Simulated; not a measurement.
CH7BClNSi, SMILES BC[SiH](N)Cl, a geometry optimisation

Run with the program's Python interface.

Script `opt_ch7bclnsi.py`:
```python
"""Minimum-energy structure of CH7BClNSi."""

import itertools
import warnings

import dft as az
from ase.data import atomic_numbers, covalent_radii
import numpy as np

GEOMETRY = """
B    -0.45910    1.67460    1.00140
C    -0.68550    0.20910    0.52460
Si    0.71640   -0.28900   -0.58210
N     0.66970   -2.01100   -0.99660
Cl    0.74470    0.84850   -2.33950
H     0.43270    2.05520    1.62830
H    -1.29710    2.52700    0.70970
H    -1.59180    0.11950   -0.04620
H    -0.70550   -0.42850    1.46070
H     2.01670   -0.07730    0.17430
H     0.55500   -2.55120   -0.07240
H    -0.31930   -2.13220   -1.42800
"""

warnings.simplefilter("ignore", az.DeckWarning)

mol = az.Crystal.molecule()
for line in GEOMETRY.strip().splitlines():
    symbol, *xyz = line.split()
    mol = mol.atom(symbol, [float(v) for v in xyz])

calculation = mol.calculation().basis(gaussian="6-31G*").functional("hf")
symbols = [site.symbol for site in mol.cartesian_sites]
start = np.array([site.position_ang for site in mol.cartesian_sites], dtype=float)
report = calculation.relax(force_tolerance=0.01).run(threads=1).report
end = np.array(report["positions_ang"])

for key in ("converged", "free_energy_ev", "reference_energy_ev", "n_frozen", "n_occupied", "n_virtual"):
    print(f"{key:22s} {report[key]}")

# pairs closer than 1.2 times the sum of covalent radii, before or after
radius = [covalent_radii[atomic_numbers[s]] for s in symbols]
span = lambda where, i, j: np.linalg.norm(where[i] - where[j])
bonded = [(i, j) for i, j in itertools.combinations(range(len(symbols)), 2) if min(span(start, i, j), span(end, i, j)) < 1.2 * (radius[i] + radius[j])]
print("pair        before    after (A)")
for i, j in bonded:
    print(f"{symbols[i]}{i}-{symbols[j]}{j}".ljust(10), f"{span(start, i, j):8.4f} {span(end, i, j):8.4f}")
```

```console
$ python opt_ch7bclnsi.py
converged              True
free_energy_ev         -23661.73645423325
reference_energy_ev    -23661.73645423325
n_frozen               0
n_occupied             [28, 28]
n_virtual              [69, 69]
pair        before    after (A)
B0-C1        1.5577   1.5691
B0-H5        1.1546   1.1924
B0-H6        1.2304   1.1893
C1-Si2       1.8542   1.8766
C1-H7        1.0748   1.0881
C1-H8        1.1328   1.0906
Si2-N3       1.7718   1.7073
Si2-Cl4      2.0936   2.0946
Si2-H9       1.5191   1.4655
N3-H10       1.0766   0.9988
N3-H11       1.0858   0.9987
```

Reading the output:
- Total energies depend on the basis set; only differences at equal settings carry meaning.
- The end point is the stationary point reached from this start; no frequency run checks that it is a minimum, and the basis set is modest.
- Timing: 61 s on 1 thread of Arm Neoverse V2 (shared host), peak memory 0.27 GiB.
